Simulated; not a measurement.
# Alloy of Ge and Sn (8 of 64 Ge sites exchanged), 64 atoms

Wanted: the relaxed alloy cell and its gap (PBEsol and r²SCAN).

All numbers are computed with an electronic-structure code (PAW, plane waves).

## Step 1: The system as built

64 atoms (56 Ge, 8 Sn); a = 11.559 Å, b = 11.559 Å, c = 11.559 Å, α = 90.00°, β = 90.00°, γ = 90.00°. All atoms were shaken off their sites by about 0.02 Å along each axis.

The runs, in order: (2) PBEsol cell relaxation at the single k point (¼, ¼, ¼), on 1 × NVIDIA H100 80GB HBM3 with 4 threads of AMD EPYC 7R13; (3) r²SCAN single point at the single k point (¼, ¼, ¼), on 1 × NVIDIA H100 80GB HBM3 with 4 threads of AMD EPYC 7R13.

## Step 2: PBEsol relaxation of the cell and the positions

in.yaml reads:

```yaml
crystal:
  lattice:
    - [11.558523, 0.000000, 0.000000]
    - [0.000000, 11.558523, 0.000000]
    - [0.000000, 0.000000, 11.558523]
  atoms:
    - { symbol: Ge, position: [0.997462, 0.002559, 0.000725] }
    - { symbol: Ge, position: [0.003609, 0.997979, 0.500152] }
    - { symbol: Ge, position: [0.998607, 0.498116, 0.000751] }
    - { symbol: Ge, position: [0.000753, 0.499613, 0.499864] }
    - { symbol: Ge, position: [0.498229, 0.999935, 0.001644] }
    - { symbol: Ge, position: [0.498594, 0.500337, 0.000476] }
    - { symbol: Ge, position: [0.501225, 0.499330, 0.497244] }
    - { symbol: Ge, position: [0.121528, 0.125112, 0.126637] }
    - { symbol: Ge, position: [0.124894, 0.126375, 0.627170] }
    - { symbol: Ge, position: [0.123367, 0.626740, 0.128584] }
    - { symbol: Ge, position: [0.126667, 0.622185, 0.620427] }
    - { symbol: Ge, position: [0.623892, 0.123950, 0.125736] }
    - { symbol: Ge, position: [0.622107, 0.124609, 0.625201] }
    - { symbol: Ge, position: [0.622325, 0.626385, 0.123944] }
    - { symbol: Ge, position: [0.624183, 0.625029, 0.623364] }
    - { symbol: Ge, position: [0.253027, 0.251484, 0.997923] }
    - { symbol: Ge, position: [0.249510, 0.249052, 0.500455] }
    - { symbol: Ge, position: [0.248013, 0.753795, 0.998774] }
    - { symbol: Ge, position: [0.252696, 0.750467, 0.499847] }
    - { symbol: Ge, position: [0.752178, 0.247497, 0.000388] }
    - { symbol: Ge, position: [0.752340, 0.248843, 0.501806] }
    - { symbol: Ge, position: [0.747270, 0.748418, 0.998729] }
    - { symbol: Ge, position: [0.748675, 0.750905, 0.499991] }
    - { symbol: Ge, position: [0.376426, 0.378963, 0.124909] }
    - { symbol: Ge, position: [0.376479, 0.377907, 0.623360] }
    - { symbol: Ge, position: [0.376973, 0.873280, 0.623112] }
    - { symbol: Ge, position: [0.876290, 0.376569, 0.125580] }
    - { symbol: Ge, position: [0.876050, 0.373799, 0.626322] }
    - { symbol: Ge, position: [0.877112, 0.873971, 0.627255] }
    - { symbol: Ge, position: [0.249844, 0.997612, 0.751332] }
    - { symbol: Ge, position: [0.249890, 0.501884, 0.249795] }
    - { symbol: Ge, position: [0.249982, 0.501849, 0.750199] }
    - { symbol: Ge, position: [0.746242, 0.000811, 0.748641] }
    - { symbol: Ge, position: [0.747352, 0.500952, 0.247800] }
    - { symbol: Ge, position: [0.750103, 0.502057, 0.749412] }
    - { symbol: Ge, position: [0.375466, 0.126311, 0.873807] }
    - { symbol: Ge, position: [0.373621, 0.626020, 0.376147] }
    - { symbol: Ge, position: [0.376521, 0.623255, 0.872722] }
    - { symbol: Ge, position: [0.877541, 0.123285, 0.874068] }
    - { symbol: Ge, position: [0.871423, 0.624190, 0.376116] }
    - { symbol: Ge, position: [0.877189, 0.623185, 0.873265] }
    - { symbol: Ge, position: [0.999923, 0.250673, 0.250835] }
    - { symbol: Ge, position: [0.000410, 0.246970, 0.746777] }
    - { symbol: Ge, position: [0.997323, 0.751989, 0.250386] }
    - { symbol: Ge, position: [0.003290, 0.747353, 0.750211] }
    - { symbol: Ge, position: [0.498447, 0.250451, 0.246729] }
    - { symbol: Ge, position: [0.501281, 0.250528, 0.751177] }
    - { symbol: Ge, position: [0.501763, 0.747873, 0.249559] }
    - { symbol: Ge, position: [0.500229, 0.752110, 0.752687] }
    - { symbol: Ge, position: [0.122959, 0.376551, 0.377390] }
    - { symbol: Ge, position: [0.123508, 0.374894, 0.875069] }
    - { symbol: Ge, position: [0.124756, 0.876283, 0.372226] }
    - { symbol: Ge, position: [0.127463, 0.875092, 0.874249] }
    - { symbol: Ge, position: [0.626407, 0.374478, 0.375075] }
    - { symbol: Ge, position: [0.625792, 0.378350, 0.876788] }
    - { symbol: Ge, position: [0.625122, 0.875171, 0.875247] }
    - { symbol: Sn, position: [0.501157, 0.001292, 0.501119] }
    - { symbol: Sn, position: [0.378614, 0.877302, 0.125367] }
    - { symbol: Sn, position: [0.873694, 0.874304, 0.128307] }
    - { symbol: Sn, position: [0.250766, 0.000854, 0.250795] }
    - { symbol: Sn, position: [0.752853, 0.998156, 0.251238] }
    - { symbol: Sn, position: [0.377798, 0.124507, 0.376103] }
    - { symbol: Sn, position: [0.873997, 0.124541, 0.377154] }
    - { symbol: Sn, position: [0.625560, 0.875139, 0.373769] }
  symmetry: { detect: false }
kpoints:
  mp_grid: { grid: [1, 1, 1], shift: [0.25, 0.25, 0.25] }
hamiltonian:
  xc: pbesol
scf:
  occupations: { method: fermi_dirac, width: 0.01 }
relax:
  f_tol: 0.03
  max_steps: 80
  escape_saddle: false
  adjacent_minimum: "off"
  cell: { fix: [shape] }
output:
  forces: true
  eigenvalues: true
  populations: true
  write_density: true
  write_potential: true
  elf: true
  volumetric_format: npy
```

On the command line:

```bash
> dft run in.yaml --threads 4 --pin off --max-ram 42750MiB --runs-dir r --events-out ev --progress --plain --backend cuda --devices 0, --max-vram 37GiB
```

The log of the run:

```text
Pseudopotentials: kind: paw
Functional definition: PBEsol
  exchange = pbesol_x
  correlation = pbesol_c
Crystal: 64 atoms, lattice volume = 1544.212 Å³
Basis set: ecut = 420 eV, 30215 PW (Γ), exchange–correlation on 160×160×160 points (8 copies of the dense FFT grid, shifted against one another)
Bands: 538, of which v1, the nominal top of the filled ones, is band 448 counted from 1 (447 counted from 0)
Symmetry: 1 space group operations
k-points: 1
Non-local potential: Ge, projectors of the file, l = 0: 2, l = 1: 2, l = 2: 3, l = 3: 1
Non-local potential: Sn, projectors of the file, l = 0: 2, l = 1: 2, l = 2: 2, l = 3: 2
PAW form: soft (Blöchl's): semilocal exchange-correlation on the pseudo side does not see the compensation charge
PAW frozen core: Ge, regenerated for the run's functional, and the local potential with it (the file was generated under x = pbe(κ = 0.804, μ = 0.2195149727645171), c = pbe(β = 0.06672455060314922))
PAW frozen core: Sn, regenerated for the run's functional, and the local potential with it (the file was generated under x = pbe(κ = 0.804, μ = 0.2195149727645171), c = pbe(β = 0.06672455060314922))
PAW one-centre angular grid: Ge, 590 points (default); XC on 64 Gauss nodes
PAW one-centre angular grid: Sn, 590 points (default); XC on 64 Gauss nodes
Initial density: superposition of atomic densities (neutral atoms: chi_scale 0, normalization atom), corrected by the library's trained network
Initial wavefunctions: pseudopotential atomic-orbital guess
Functional: x = pbesol(κ = 0.804, μ = 0.12345679012345678), c = pbesol(β = 0.046)
SCF iter   1: F=—  HF=-285787.543554 eV  |F-HF|=—  |Δ(HF+E_count)|=         —  Δρ=3.97e-3  dr2=2.66e-1  ethr=1.77e-3  ⟨swp⟩=6.0  Hψ=1989  notcnv=0
preconditioner: auto → Resta (q_TF=auto, 2.492 Å⁻¹)  ε∞=2.7  [insulator: Δε(μ)=0.413 eV  Ē_g=21.893 eV  σ=0.010 eV  W_gap=1.00  n_scr=436 (ndim 8)  ℏωp=28.3 eV  f_vac=0.080  D(μ)=0.00/eV (n_scr^D=0)  ε∞_Penn≈2.7]
SCF iter   2: F=—  HF=-285787.460493 eV  |F-HF|=—  |Δ(HF+E_count)|=   8.31e-2  Δρ=2.15e-3  dr2=7.31e-2  ethr=2.97e-5  ⟨swp⟩=2.0  Hψ=624  notcnv=0  defer=85
[... 6 lines of SCF cycles left out ...]
SCF iter   9: F=—  HF=-285787.457442 eV  |F-HF|=—  |Δ(HF+E_count)|=   5.20e-7  Δρ=1.68e-6  dr2=2.58e-7  ethr=1.12e-11  ⟨swp⟩=18.0  Hψ=5527  notcnv=0
SCF iter  10: F=-285787.457442 eV  HF=-285787.457442 eV  |F-HF|=1.22e-9  |Δ(HF+E_count)|=   1.72e-8  Δρ=7.14e-7  dr2=1.35e-8  ethr=1.12e-11  ⟨swp⟩=7.0  Hψ=3006  notcnv=0
SCF 1 converged in 10 iterations: F = -285787.457442 eV  dr2 = 1.35e-8
relax step   1: F+E_penalty+E_count = -285787.45744192 eV  Δ(F+E_penalty+E_count) = +0.000e0 eV  max|allowed force component| = 2.612e0 eV/Å  Δτ_max = 0.0000 Å  P = +1.304 GPa  Ω = 1544.212 Å³  fix = [alpha, beta, gamma, b/a, c/a]  reactions: b/a -0.011, c/a +0.017 GPa; alpha +0.811, beta +1.119, gamma +1.082 GPa/rad  (10 SCF iters, dr2 threshold 1.00e-7 eV, accepted)
[... 14 lines left out ...]
relax step   2: F+E_penalty+E_count = -285791.17580408 eV  Δ(F+E_penalty+E_count) = -3.718e0 eV  max|allowed force component| = 4.814e-1 eV/Å  Δτ_max = 0.1978 Å  P = -0.524 GPa  Ω = 1564.874 Å³  energy of the carried Pulay correction = -3.421e-3 eV  fix = [alpha, beta, gamma, b/a, c/a]  reactions: b/a +0.038, c/a +0.012 GPa; alpha +1.087, beta +0.935, gamma +0.939 GPa/rad  (8 SCF iters, dr2 thresh [...]
[... 3 lines left out ...]
relax step   3: F+E_penalty+E_count = -285791.48543197 eV  Δ(F+E_penalty+E_count) = -3.096e-1 eV  max|allowed force component| = 1.076e-1 eV/Å  Δτ_max = 0.1238 Å  P = +0.293 GPa  Ω = 1540.608 Å³  energy of the carried Pulay correction = +6.014e-4 eV  fix = [alpha, beta, gamma, b/a, c/a]  reactions: b/a +0.029, c/a +0.002 GPa; alpha +1.154, beta +1.016, gamma +1.013 GPa/rad  (7 SCF iters, dr2 thres [...]
[... 10 lines left out ...]
relax step   4: F+E_penalty+E_count = -285791.51307347 eV  Δ(F+E_penalty+E_count) = -2.764e-2 eV  max|allowed force component| = 2.605e-2 eV/Å  Δτ_max = 0.0202 Å  P = +0.003 GPa  Ω = 1548.105 Å³  energy of the carried Pulay correction = -6.479e-4 eV  fix = [alpha, beta, gamma, b/a, c/a]  reactions: b/a +0.033, c/a +0.003 GPa; alpha +1.118, beta +0.996, gamma +0.997 GPa/rad  (6 SCF iters, dr2 thres [...]
[... 11 lines left out ...]
relax step   5: F+E_penalty+E_count = -285791.51340236 eV  Δ(F+E_penalty+E_count) = -3.289e-4 eV  max|allowed force component| = 2.607e-2 eV/Å  Δτ_max = 0.0000 Å  P = +0.002 GPa  Ω = 1548.105 Å³  fix = [alpha, beta, gamma, b/a, c/a]  reactions: b/a +0.033, c/a +0.003 GPa; alpha +1.118, beta +0.996, gamma +0.997 GPa/rad  stress off target by 2.12e-3 GPa on what of the cell is left free  SCF on the [...]
SCF converged after 7 iterations
Free energy (F): -285791.513402 eV
Harris-Foulkes:  -285791.513402 eV  (|F-HF|=0.00e0)
Internal energy: -285791.513402 eV  (E = F + TS)
E sigma→0 (E₀):  -285791.513402 eV
Entropy (-TS):   -0.000000 eV (-0.000 meV/atom)
Fermi energy:    8.148425 eV
--- Per-component energies (eV) ---
  E_band       = -9550.870331
  E_kinetic    = 7743.340944
  E_local      = -149439.703635  (includes V_loc(G=0)·N_el)
  E_nonlocal   = 23278.583150
  E_hartree    = 66827.650826
  E_xc         = -7223.411848
  E_vxc        = -4390.433338  (∫ρ·V_xc dr)
  E_paw        = -143361.722118  (= ΣΔE_a)
  E_vpaw       = -20397.978565  (= ΣTr[D̂ρ^β])
  E_aug_tail   = 0.017631  (compensation charges beyond the density's cutoff)
  E_ewald      = -83669.951498
  E_core_change = 53.683147  (= ΣΔE_core)
  E_smearing   = -0.000000  (= −TS)
  E_closure    = -0.000000  (closes the sum)
  Σ components = -285791.513402   (vs F -285791.513402, Δ=0.00e0)
--- Forces (eV/Å), atoms counted from 1 ---
  atom   1  Ge     0.01281772    -0.00070513     0.00333363
  atom   2  Ge     0.00217706     0.00595364     0.00308409
  atom   3  Ge    -0.00669697     0.00486909    -0.00028118
  atom   4  Ge    -0.01034995    -0.00366454    -0.00426856
  atom   5  Ge     0.00677944    -0.01339081     0.01124192
  atom   6  Ge    -0.00203847     0.00954394     0.00579147
  atom   7  Ge    -0.00985737     0.00321570    -0.00036398
  atom   8  Ge    -0.01018234    -0.00127232     0.00026078
  atom   9  Ge    -0.00456590     0.00715978    -0.00663666
  atom  10  Ge    -0.00284742    -0.00963850     0.00385904
  atom  11  Ge     0.00461050     0.00625119     0.00456211
  atom  12  Ge    -0.00884251     0.01899947    -0.01673886
  atom  13  Ge     0.01816369     0.01431418     0.01270626
  atom  14  Ge     0.00133651    -0.01410428     0.00356832
  atom  15  Ge     0.01790437     0.00151621     0.00817257
  atom  16  Ge    -0.00436748    -0.00254996    -0.00114855
  atom  17  Ge    -0.00328049     0.00983198     0.00364680
  atom  18  Ge    -0.00754960    -0.00575133    -0.01572025
  atom  19  Ge     0.00487245    -0.00198891    -0.00464307
  atom  20  Ge    -0.00340674    -0.00437112    -0.00125178
  atom  21  Ge     0.00386907     0.00723895     0.00604562
  atom  22  Ge    -0.00125266    -0.00611528    -0.00630542
  atom  23  Ge     0.00816144    -0.00283168    -0.00576755
  atom  24  Ge     0.00713106    -0.00158995     0.00232771
  atom  25  Ge    -0.00639680    -0.00229840     0.00128448
  atom  26  Ge    -0.00540842    -0.00090731     0.00521248
  atom  27  Ge     0.00705818     0.00184442     0.00095603
  atom  28  Ge    -0.00495577     0.00099185    -0.01173893
  atom  29  Ge    -0.00211919     0.00231231    -0.00807931
  atom  30  Ge    -0.00654745     0.00379960    -0.00210875
  atom  31  Ge     0.00246600    -0.00047612     0.00500945
  atom  32  Ge    -0.00013000    -0.00760081    -0.00398690
  atom  33  Ge     0.00423263     0.01103056     0.00768066
  atom  34  Ge    -0.00111428    -0.00131036     0.01024422
  atom  35  Ge     0.00107352    -0.01047926    -0.00466115
  atom  36  Ge     0.00852930    -0.00949798     0.00668904
  atom  37  Ge     0.00154769     0.00209815    -0.00326632
  atom  38  Ge     0.00366899     0.00148248     0.00595892
  atom  39  Ge     0.00296744    -0.00133287    -0.00063482
  atom  40  Ge     0.02380503     0.00171044     0.00737466
  atom  41  Ge    -0.01081523     0.00973379     0.00339663
  atom  42  Ge     0.00768348    -0.00243796    -0.00012298
  atom  43  Ge    -0.00705432    -0.00440953     0.00094597
  atom  44  Ge     0.00701226     0.01611820    -0.01543137
  atom  45  Ge    -0.01442491     0.01036110     0.00186606
  atom  46  Ge     0.00942211     0.00765833     0.00151356
  atom  47  Ge    -0.00616841    -0.01548037    -0.00310487
  atom  48  Ge    -0.00754792    -0.00845410    -0.01857281
  atom  49  Ge    -0.01363926     0.00446028     0.00043687
  atom  50  Ge    -0.00499480    -0.00059487     0.00411627
  atom  51  Ge     0.00998045     0.00466559     0.00238348
  atom  52  Ge    -0.00858429    -0.00276798     0.00808919
  atom  53  Ge     0.00552675    -0.00666530    -0.00678469
  atom  54  Ge    -0.00754496     0.00288199     0.00671869
  atom  55  Ge    -0.00647860     0.00134546    -0.00734900
  atom  56  Ge    -0.00405325    -0.00530736    -0.00789616
  atom  57  Sn    -0.00018519     0.00290616    -0.01781529
  atom  58  Sn    -0.00539467     0.00923107     0.01523881
  atom  59  Sn    -0.00689275     0.00680074     0.01374688
  atom  60  Sn     0.02606582    -0.00328395     0.00425987
  atom  61  Sn     0.01277826    -0.01800653     0.01412567
  atom  62  Sn     0.00260714    -0.02576735    -0.00104764
  atom  63  Sn    -0.01143110    -0.01514717    -0.01563159
  atom  64  Sn    -0.00712933     0.01987192    -0.00448985
  max |Σ_I F_I| component: 8.20e-7 eV/Å
--- Stress (GPa, compression-positive) ---
       -0.034522      -0.997409      -0.996150
       -0.997409       0.035450      -1.117961
       -0.996150      -1.117961       0.005429
  P = ⅓ Tr σ = 0.0021 GPa (0.021 kbar)
--- Band table (eV) ---
  k-point 0: bands = [... 436 lower levels ..., "6.8310", "6.8537", "6.8718", "6.9100", "6.9920", "7.0704", "7.0888", "7.3308", "7.3946", "7.5631", "7.9744", "7.9966", "8.2993", "8.8916", "8.9896", "9.0031", "9.0822", "9.2701", "9.3133", "9.4004", "9.4182", "9.4474", "9.4853", "9.5567", ... 78 higher levels ...]
--- Relaxed structure (4 steps of the walk, 4 accepted, 1 SCFs on fresh bases) ---
  F+E_penalty+E_count = -285791.51340236 eV   max|allowed force component| = 2.607e-2 eV/Å   (the final SCF, on the basis selected at the relaxed cell)
  cell:  # Å, volume = 1548.1049 Å³
    - [11.568226817880948, 6.223025237719427e-112, -3.9666982614290186e-111]
    - [6.223025237719427e-112, 11.568226817880948, 5.657442162932944e-112]
    - [-3.9666982614290186e-111, 5.657442162932944e-112, 11.568226817880948]
  atoms:
    - { symbol: Ge, position: [1.0058659336540228, 0.007198987618699556, -0.010860671772378032] }
    - { symbol: Ge, position: [0.005143501964365884, 0.9917391262502826, 0.511794571435409] }
[... 62 atoms left out; the next input holds them all, rounded ...]
--- Löwdin populations: 64 sites ---
  site symbol       q [e]
     0     Ge     14.0541
     1     Ge     14.0412
[... 62 atoms left out ...]
  spilling = 0.001393 (of n_electrons = 896.000000)
```

Wall time 16 s (1 × NVIDIA H100 80GB HBM3 with 4 threads of AMD EPYC 7R13, shared host); peak host memory 1.4 GiB.

The walk (solves on a freshly chosen basis count as rows, and their energies jump a little):

```csv
accepted step,energy change (eV),largest force component (eV/Å),SCF cycles,pressure (GPa)
1,0.000,2.612,10,1.30
2,-3.718,0.481,8,-0.52
3,-4.028,0.108,7,0.29
4,-4.056,0.026,6,0.00
5,-4.056,0.026,7,0.00
```

Largest shifts, less the median shift:

```csv
atom,shift (Å),dx,dy,dz
Ge12,0.250,-0.048,0.178,-0.168
Ge23,0.229,0.142,-0.139,0.113
Ge52,0.221,-0.050,-0.141,0.162
Ge13,0.221,0.130,0.116,0.136
Ge48,0.210,-0.030,-0.206,-0.026
Ge26,0.209,-0.116,-0.082,0.153
Sn59,0.207,0.129,-0.076,-0.142
Sn64,0.205,0.004,-0.198,0.052
```

|  | before | after | change |
| --- | --- | --- | --- |
| a (Å) | 11.559 | 11.568 | +0.08 % |
| b (Å) | 11.559 | 11.568 | +0.08 % |
| c (Å) | 11.559 | 11.568 | +0.08 % |
| volume (Å³/atom) | 24.128 | 24.189 | +0.25 % |

Bond lengths by pair after relaxation (within a distance cut, which drops stretched bonds):

```csv
pair,count,mean (Å),spread (Å),least,most
Ge–Ge,103,2.476,0.015,2.445,2.515
Ge–Sn,18,2.595,0.014,2.575,2.619
Sn–Sn,7,2.728,0.007,2.719,2.739
```

Top filled level 7.997 eV, lowest empty level 8.299 eV: 0.30 eV apart at the single k point (¼, ¼, ¼).

Density in a lattice plane of the grid's cell (edges 11.57 and 11.57 Å, at 0.001 of the third edge), which holds Ge and Sn.

Ten even steps from ' ' (0.00 e/Å³) to '@' (43.41 e/Å³):
```
..                      ..                      
                                                
                                                
                                                
          ..@@..                    @@..        
                                                
                                                
                                                
..                      ..                      
%%..                  ..--..                    
                                                
                                                
                                                
                                                
          ::::                    ..--          
                                    ..          
                                                
                                                
                                                
@@::                    @@..                    
```
Columns run along the first of these edges and rows up along the second, over one cell in 24 and 20 even steps from the bottom left corner. Atoms in the plane (fractional): Ge at (0.01, 0.99), Ge at (0.01, 0.51), Ge at (0.51, 0.99), Ge at (0.25, 0.75), Ge at (0.75, 0.75), Sn at (0.50, 0.52), Sn at (0.23, 0.25), Sn at (0.74, 0.24).

ELF in the same plane.

Ten even steps from ' ' (0.00) to '@' (0.60):
```
..==%%%%::      ::**##++..==%%%%::      ::++##++
**%%@@**==------==**%%%%**%%@@**==------==**%%%%
======++%%%%##%%%%**++======++++##%%##%%%%**====
    ::**%%++::++%%**::..    ::++%%**--++%%**::  
    ..++**..  ::##**..      ..++**::  ..****..  
  ..::**%%++--**%%++........::++##++--++%%##::  
==++++**%%%%####**==++**++++++++######%%%%++====
##%%@@##==--::::--**##++++++##**==::::----++%%%%
..==####--      ::**++::  ::++**--      ..++%%++
  ..****::      ::++++..  ..++**::      ..++##--
++**%%++..    ..--****++==++****::..  ..--**@@##
##**++==========++**####******++========++**%%%%
::..--**##**++####**==--::::--**%%##**####**++--
    --**++--::++****::..    --##**==--++****--..
    --++==    --++**::      ::**++    ::++**::  
    --**++::::++##**::..    ::**++::..--**##--..
::::==####++++##%%**==--::::--**##++++**@@##==--
%%##**++++======++++##@@%%##**======++**++++##%%
++**##++::    ..::**@@##++**##++::    ..::++@@##
  ..****::      ..++##--  ..****::      ..++##--
```
Columns run along the first of these edges and rows up along the second, over one cell in 24 and 20 even steps from the bottom left corner. Atoms in the plane (fractional): Ge at (0.01, 0.99), Ge at (0.01, 0.51), Ge at (0.51, 0.99), Ge at (0.25, 0.75), Ge at (0.75, 0.75), Sn at (0.50, 0.52), Sn at (0.23, 0.25), Sn at (0.74, 0.24).

Both are smooth fields of the valence electrons: close to the nuclei they are not physical.

Outside the cores ELF peaks at 0.78 on the Ge–Ge line, 1.2 Å from Ge; 0.73 on the Ge–Sn line, 1.2 Å from Ge; 0.66 on the Sn–Sn line, 1.4 Å from Sn.

(Part 1 of 2 ends here.)
